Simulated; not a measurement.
# CO on a two-dimensional sheet of InP of the honeycomb type: a probe moved over the surface at fixed height, part 2 of 4

A grid of calculations on CO on a two-dimensional sheet of InP of the honeycomb type (8 atoms of substrate and one adsorbate in a 2 × 2 cell), to see where the energy is lowest and how it rises around there.

DFT PBE+D3(BJ), scalar-relativistic, plane waves, PAW. Earlier steps stand in the parts before.

## Step 5: Grid point (0/6, 1/6) of the map's two axes

Contents of input.yaml:

```yaml
crystal:
  lattice:
    - [8.4055714446, 0.0, 0.0]
    - [-4.2027857223, 7.2794384044, 0.0]
    - [0.0, 0.0, 19.6542337756]
  atoms:
    - { symbol: In, position: [0.1666666667, 0.3333333333, 0.2291737153] }
    - { symbol: In, position: [0.1666666667, 0.8333333333, 0.2291737153] }
    - { symbol: In, position: [0.6666666667, 0.3333333333, 0.2291737153] }
    - { symbol: In, position: [0.6666666667, 0.8333333333, 0.2291737153] }
    - { symbol: P, position: [0.3333333333, 0.1666666667, 0.203518491] }
    - { symbol: P, position: [0.3333333333, 0.6666666667, 0.203518491] }
    - { symbol: P, position: [0.8333333333, 0.1666666667, 0.203518491] }
    - { symbol: P, position: [0.8333333333, 0.6666666667, 0.203518491] }
    - { symbol: O, position: [0.1666666667, 0.4166666667, 0.4021644327] }
    - { symbol: C, position: [0.1666666667, 0.4166666667, 0.4606759988] }
basis:
  ecutwfc: 420
kpoints:
  mp_grid: { grid: [6, 6, 1] }
hamiltonian:
  xc: pbe
  pseudopotentials: { kind: paw, paw: { folder: soft_1 } }
  dispersion: d3bj
scf:
  occupations: { method: gaussian, width: 0.05 }
output:
  forces: true
  eigenvalues: true
efield:
  axis: 3
  dipole_correction: true
  ramp_width: 0.04
```

Run with:

```
dft run input.yaml --threads 1 --pin off --max-ram 3072MiB --backend cpu --events-out ev --progress --plain --runs-dir out
```

The program printed:

```text
Warning: RAYON_NUM_THREADS=1 ignored (pool sized by the plan → 1); use --threads N
Engine: dft, x86_64-unknown-linux-gnu
Pseudopotentials: kind: paw
Pseudopotential: In, paw, valence charge 13, recommended cutoff 420 eV (normal), <dir>
Pseudopotential: P, paw, valence charge 5, recommended cutoff 420 eV (normal), <dir>
Pseudopotential: O, paw, valence charge 6, recommended cutoff 420 eV (normal), <dir>
Pseudopotential: C, paw, valence charge 4, recommended cutoff 420 eV (normal), <dir>
Functional definition: PBE
  parameter kappa = 0.804
  parameter beta = 0.06672455060314922
  exchange = pbe_x(kappa = kappa, mu = beta*pi^2/3)
  correlation = pbe_c(beta = beta)
Crystal: 10 atoms, lattice volume = 1202.600 Å³
Basis set: ecut = 420 eV, 23495 PW (Γ), exchange–correlation on 120×120×270 points (8 copies of the dense FFT grid, shifted against one another)
Bands: 51, of which v1, the nominal top of the filled ones, is band 41 counted from 1 (40 counted from 0)
Symmetry: 1 space group operations
Space group: P1 (ITA 1), of the structure as read, at distance tolerance 1.1e-4 Å
k-points: 20 of 36 (time reversal used)
Non-local potential: In, projectors of the file, l = 0: 2, l = 1: 2, l = 2: 2, l = 3: 1
Non-local potential: P, projectors of the file, l = 0: 2, l = 1: 2, l = 2: 1
Non-local potential: O, projectors of the file, l = 0: 2, l = 1: 2, l = 2: 1
Non-local potential: C, projectors of the file, l = 0: 2, l = 1: 2, l = 2: 1
PAW form: soft (Blöchl's): semilocal exchange-correlation on the pseudo side does not see the compensation charge
PAW one-centre angular grid: In, 590 points (default); XC on 64 Gauss nodes
PAW one-centre angular grid: P, 110 points (default); XC on 64 Gauss nodes
PAW one-centre angular grid: O, 110 points (default); XC on 64 Gauss nodes
PAW one-centre angular grid: C, 110 points (default); XC on 64 Gauss nodes
Initial wavefunctions: pseudopotential atomic-orbital guess
Functional: x = pbe(κ = 0.804, μ = 0.2195149727645171), c = pbe(β = 0.06672455060314922)
SCF iter   1: F=—  HF=-26233.907303 eV  |F-HF|=—  |Δ(HF+E_count)|=         —  Δρ=2.49e-2  dr2=1.23e1  ethr=3.10e-3  p=-0.000 e·Å  D=-3.61e-7 V/Å  ΔV_dip=0.00 eV  dr2_dipole=3.67e-1  V_vac-E_F(+/−)=6.12/6.12 eV  ⟨swp⟩=9.7  Hψ=4942  notcnv=0
efield: sawtooth ramp at fractional position 0.8121 (placed from the atoms, in the widest stretch of the axis that holds none; the zero of the levels goes with the place), width 0.0400; the density the first Hamiltonian is built on has a dipole p = -0.000 e·Å; the dipole correction subtracts the counter field D = -3.61e-7 V/Å, which shifts the + side's vacuum level by +0.00 eV against the − side's; the planar-averaged density in the ramp window peaks in size at 5.8e-7 e/Å³
preconditioner: auto → Resta (q_TF=auto, 1.744 Å⁻¹)  ε∞=1.6  [insulator: Δε(μ)=1.594 eV  Ē_g=12.011 eV  σ=0.050 eV  W_gap=1.00  n_scr=100 (ndim 8)  ℏωp=9.6 eV  f_vac=0.688  D(μ)=0.00/eV (n_scr^D=0)  ε∞_Penn≈1.6  vacuum switching on, ρ_ref=1.0e-2 e/Å³]
SCF iter   2: F=—  HF=-26231.191357 eV  |F-HF|=—  |Δ(HF+E_count)|=    2.72e0  Δρ=1.33e-2  dr2=3.10e0  ethr=3.10e-3  p=0.755 e·Å  D=1.14e-1 V/Å  ΔV_dip=-2.23 eV  dr2_dipole=3.84e-1  V_vac-E_F(+/−)=3.60/5.84 eV  ⟨swp⟩=4.2  Hψ=2502  notcnv=0  defer=74
SCF iter   3: F=—  HF=-26230.632454 eV  |F-HF|=—  |Δ(HF+E_count)|=   5.59e-1  Δρ=6.50e-3  dr2=5.51e-1  ethr=3.10e-3  p=0.180 e·Å  D=2.71e-2 V/Å  ΔV_dip=-0.53 eV  dr2_dipole=3.72e-2  V_vac-E_F(+/−)=4.68/5.22 eV  ⟨swp⟩=3.0  Hψ=2281  notcnv=0  defer=56
SCF iter   4: F=—  HF=-26230.546829 eV  |F-HF|=—  |Δ(HF+E_count)|=   8.56e-2  Δρ=2.71e-3  dr2=8.01e-2  ethr=6.72e-4  p=0.312 e·Å  D=4.69e-2 V/Å  ΔV_dip=-0.92 eV  dr2_dipole=9.28e-4  V_vac-E_F(+/−)=4.28/5.21 eV  ⟨swp⟩=2.9  Hψ=2213  notcnv=0  defer=56
SCF iter   5: F=—  HF=-26230.540646 eV  |F-HF|=—  |Δ(HF+E_count)|=   6.18e-3  Δρ=1.37e-3  dr2=2.77e-2  ethr=9.76e-5  p=0.348 e·Å  D=5.23e-2 V/Å  ΔV_dip=-1.03 eV  dr2_dipole=3.66e-4  V_vac-E_F(+/−)=4.13/5.16 eV  ⟨swp⟩=2.4  Hψ=1970  notcnv=0  defer=62
SCF iter   6: F=—  HF=-26230.536148 eV  |F-HF|=—  |Δ(HF+E_count)|=   4.50e-3  Δρ=1.84e-4  dr2=3.67e-4  ethr=3.37e-5  p=0.337 e·Å  D=5.07e-2 V/Å  ΔV_dip=-1.00 eV  dr2_dipole=5.85e-8  V_vac-E_F(+/−)=4.11/5.11 eV  ⟨swp⟩=2.0  Hψ=2047  notcnv=0  defer=62
SCF iter   7: F=—  HF=-26230.536426 eV  |F-HF|=—  |Δ(HF+E_count)|=   2.79e-4  Δρ=7.46e-5  dr2=5.54e-5  ethr=4.48e-7  p=0.338 e·Å  D=5.08e-2 V/Å  ΔV_dip=-1.00 eV  dr2_dipole=3.80e-7  V_vac-E_F(+/−)=4.10/5.10 eV  ⟨swp⟩=2.0  Hψ=1339  notcnv=0  defer=62
SCF iter   8: F=—  HF=-26230.536406 eV  |F-HF|=—  |Δ(HF+E_count)|=   2.03e-5  Δρ=1.49e-5  dr2=5.03e-6  ethr=6.76e-8  p=0.337 e·Å  D=5.07e-2 V/Å  ΔV_dip=-1.00 eV  dr2_dipole=2.55e-7  V_vac-E_F(+/−)=4.10/5.10 eV  ⟨swp⟩=2.0  Hψ=1349  notcnv=0  defer=62
SCF iter   9: F=—  HF=-26230.536406 eV  |F-HF|=—  |Δ(HF+E_count)|=   7.35e-8  Δρ=5.60e-6  dr2=8.13e-7  ethr=6.14e-9  p=0.337 e·Å  D=5.07e-2 V/Å  ΔV_dip=-1.00 eV  dr2_dipole=3.41e-8  V_vac-E_F(+/−)=4.10/5.10 eV  ⟨swp⟩=2.1  Hψ=1617  notcnv=0  defer=62
SCF iter  10: F=—  HF=-26230.536406 eV  |F-HF|=—  |Δ(HF+E_count)|=   1.20e-7  Δρ=2.46e-6  dr2=1.07e-7  ethr=9.92e-10  p=0.337 e·Å  D=5.08e-2 V/Å  ΔV_dip=-1.00 eV  dr2_dipole=2.06e-9  V_vac-E_F(+/−)=4.10/5.10 eV  ⟨swp⟩=2.0  Hψ=1274  notcnv=0  defer=62
SCF iter  11: F=-26230.536406 eV  HF=-26230.536406 eV  |F-HF|=3.00e-9  |Δ(HF+E_count)|=   2.87e-8  Δρ=8.17e-7  dr2=1.01e-8  ethr=1.22e-10  p=0.337 e·Å  D=5.08e-2 V/Å  ΔV_dip=-1.00 eV  dr2_dipole=4.86e-13  V_vac-E_F(+/−)=4.10/5.10 eV  ⟨swp⟩=17.8  Hψ=5245  notcnv=0
SCF 1 converged in 11 iterations: F = -26230.536406 eV  dr2 = 1.01e-8
SCF converged after 11 iterations
Free energy (F): -26230.536406 eV
Harris-Foulkes:  -26230.536406 eV  (|F-HF|=3.00e-9)
Internal energy: -26230.536406 eV  (E = F + TS)
E sigma→0 (E₀):  -26230.536406 eV
Fermi energy:    -2.308411 eV
Dipole field:    D = 0.050761 V/Å  (p = 0.337354 e·Å, saw-weighted, corrected)
Work function:   Φ+ = 4.1027 eV   Φ− = 5.1004 eV
Levels:          The Fermi level and band energies are counted from a zero that moves with the ramp; work functions are not
--- Per-component energies (eV) ---
  E_band       = -1023.493483
  E_kinetic    = 1382.375491
  E_local      = -27152.990387  (includes V_loc(G=0)·N_el)
  E_nonlocal   = 1516.878091
  E_hartree    = 12573.766628
  E_xc         = -970.789721
  E_vxc        = -735.137582  (∫ρ·V_xc dr)
  E_paw        = -19331.613423  (= ΣΔE_a)
  E_vpaw       = -1189.141737  (= ΣTr[D̂ρ^β])
  E_aug_tail   = 0.001368  (compensation charges beyond the density's cutoff)
  E_efield     = 0.008562  (sawtooth field / dipole correction)
  E_vefield    = 6.989647  (∫n·V_field dr)
  E_ewald      = 5752.939938
  E_disp       = -1.112953  (pairwise vdW)
  E_smearing   = -0.000000  (= −TS)
  E_closure    = -0.000000  (closes the sum)
  Σ components = -26230.536406   (vs F -26230.536406, Δ=0.00e0)
--- Forces (eV/Å), atoms counted from 1 ---
  atom   1  In    -0.00292840     0.00696391    -0.01171672
  atom   2  In     0.01379791    -0.00692216    -0.00138856
  atom   3  In     0.00488913    -0.00366895    -0.00084389
  atom   4  In    -0.01441331    -0.00128503    -0.00354261
  atom   5  P      0.00074635    -0.00019339     0.00787597
  atom   6  P      0.00211205     0.01369764    -0.00794909
  atom   7  P     -0.00321163    -0.00234254     0.00433541
  atom   8  P      0.00091953    -0.00035499     0.00768920
  atom   9  O     -0.00148477    -0.01037172     1.54166274
  atom  10  C     -0.00042680     0.00447565    -1.53612594
  max |Σ_I F_I| component: 3.49e-6 eV/Å
--- Band table (eV; the first three rows and the last of 20) ---
  k-point 0: bands = ["-27.4024", "-16.9708", "-16.9702", "-16.9693", "-16.9606", "-16.8369", "-16.8368", "-16.8256", "-16.8237", "-16.8223", "-16.7955", "-16.7945", "-16.7931", "-16.7502", "-16.7495", "-16.7485", "-16.7308", "-16.7305", "-16.6985", "-16.6972", "-16.6962", "-12.9712", "-12.5624", "-11.6707", "-11.6674", "-11.6603", "-10.0347", "-10.0298", "-8.0328", "-8.0298", "-8.0287", "-7.4313", "-4.8425", "-4.3624", "-4.3600", "-4.3589", "-3.2406", "-3.2364", "-3.2260", "-3.0537", "-3.0535", "-1.7371", "-0.8712", "-0.8698", "-0.8396", "-0.5693", "-0.5453", "-0.0645", "-0.0531", "-0.0396", "0.6371"]
  k-point 1: bands = ["-27.4024", "-16.9676", "-16.9660", "-16.9647", "-16.9585", "-16.8382", "-16.8330", "-16.8275", "-16.8260", "-16.8242", "-16.7969", "-16.7960", "-16.7945", "-16.7495", "-16.7488", "-16.7474", "-16.7320", "-16.7298", "-16.7015", "-16.7007", "-16.6990", "-12.9126", "-12.5620", "-11.8051", "-11.6754", "-11.6704", "-10.0347", "-10.0299", "-7.9552", "-7.9528", "-7.7687", "-7.4290", "-4.8561", "-4.6145", "-4.6134", "-4.2927", "-3.6556", "-3.3868", "-3.2199", "-3.2070", "-3.1727", "-1.1837", "-0.7525", "-0.7458", "-0.7289", "-0.5662", "-0.5230", "0.0635", "0.2597", "0.2612", "0.7176"]
  k-point 2: bands = ["-27.4024", "-16.9612", "-16.9559", "-16.9549", "-16.9543", "-16.8402", "-16.8328", "-16.8318", "-16.8294", "-16.8229", "-16.8012", "-16.7991", "-16.7966", "-16.7477", "-16.7464", "-16.7449", "-16.7358", "-16.7264", "-16.7095", "-16.7077", "-16.7047", "-12.7435", "-12.5587", "-12.1176", "-11.6897", "-11.6846", "-10.0348", "-10.0300", "-7.7834", "-7.7790", "-7.4350", "-7.0797", "-5.2442", "-5.0647", "-5.0634", "-4.1737", "-4.0976", "-3.7126", "-3.4634", "-3.2113", "-3.1984", "-0.6406", "-0.5834", "-0.5773", "-0.5486", "-0.5283", "-0.4242", "0.3719", "0.8402", "1.1117", "1.1147"]
  k-point 19: bands = ["-27.4024", "-16.9559", "-16.9552", "-16.9497", "-16.9488", "-16.8395", "-16.8384", "-16.8340", "-16.8336", "-16.8108", "-16.8106", "-16.7988", "-16.7985", "-16.7455", "-16.7454", "-16.7415", "-16.7412", "-16.7194", "-16.7191", "-16.7093", "-16.7092", "-12.5939", "-12.4608", "-12.4269", "-11.6985", "-11.6909", "-10.0349", "-10.0299", "-7.6834", "-7.6805", "-7.4265", "-6.1755", "-6.1677", "-5.2815", "-5.2790", "-4.0463", "-4.0205", "-3.8065", "-3.7993", "-3.2124", "-3.2066", "-0.6028", "-0.5740", "-0.4822", "-0.4405", "-0.4012", "-0.3255", "0.6404", "0.7202", "1.9078", "1.9111"]
```

Run time: 1.8 min. Hardware: 1 thread of AMD EPYC 7R13 (Zen 3), shared host; peak memory 1.5 GiB.

Read from this run: gap on the mesh 1.14 eV; ionisation potential 4.68 eV (top face), 5.67 eV (bottom face); electron affinity 3.53 eV (top face), 4.53 eV (bottom face); dipole along +c 0.337 e·Å per cell.

## Step 6: Point (0/6, 3/6) of the map's two axes

Changes to input.yaml since step 5:

```diff
@@ -14,4 +14,4 @@
     - { symbol: P, position: [0.8333333333, 0.6666666667, 0.203518491] }
-    - { symbol: O, position: [0.1666666667, 0.4166666667, 0.4021644327] }
-    - { symbol: C, position: [0.1666666667, 0.4166666667, 0.4606759988] }
+    - { symbol: O, position: [0.1666666667, 0.5833333333, 0.4021644327] }
+    - { symbol: C, position: [0.1666666667, 0.5833333333, 0.4606759988] }
 basis:
```

Run with:

```
dft run input.yaml --threads 1 --pin off --max-ram 3072MiB --backend cpu --events-out ev --progress --plain --runs-dir out
```

The program printed (excerpt; [...] marks lines left out):

```text
[...]
SCF converged after 10 iterations
Free energy (F): -26230.531943 eV
[...]
E sigma→0 (E₀):  -26230.531943 eV
Fermi energy:    -2.329685 eV
Dipole field:    D = 0.048352 V/Å  (p = 0.321350 e·Å, saw-weighted, corrected)
Work function:   Φ+ = 4.1497 eV   Φ− = 5.1000 eV
Levels:          The Fermi level and band energies are counted from a zero that moves with the ramp; work functions are not
[...]
  atom   2  In     0.01426995    -0.01256831     0.00070735
  atom   3  In     0.00464323     0.00268077     0.00121322
  atom   4  In    -0.01875312    -0.01082712    -0.00440498
  atom   5  P     -0.00087956    -0.00050781     0.00752861
  atom   6  P      0.01501829     0.00867082    -0.02436923
  atom   7  P      0.00184074     0.00201857     0.00786890
  atom   8  P      0.00266851     0.00058484     0.00786890
[...]
--- Band table (eV; the first three rows and the last of 13) ---
[...]
```

It took 75 s on 1 thread of AMD EPYC 7R13 (Zen 3), shared host; peak memory 1.3 GiB.

From the log: gap on the mesh 1.14 eV; ionisation potential 4.72 eV (top face), 5.67 eV (bottom face); electron affinity 3.58 eV (top face), 4.53 eV (bottom face); dipole along +c 0.321 e·Å per cell.

[end of part 2 of 4]
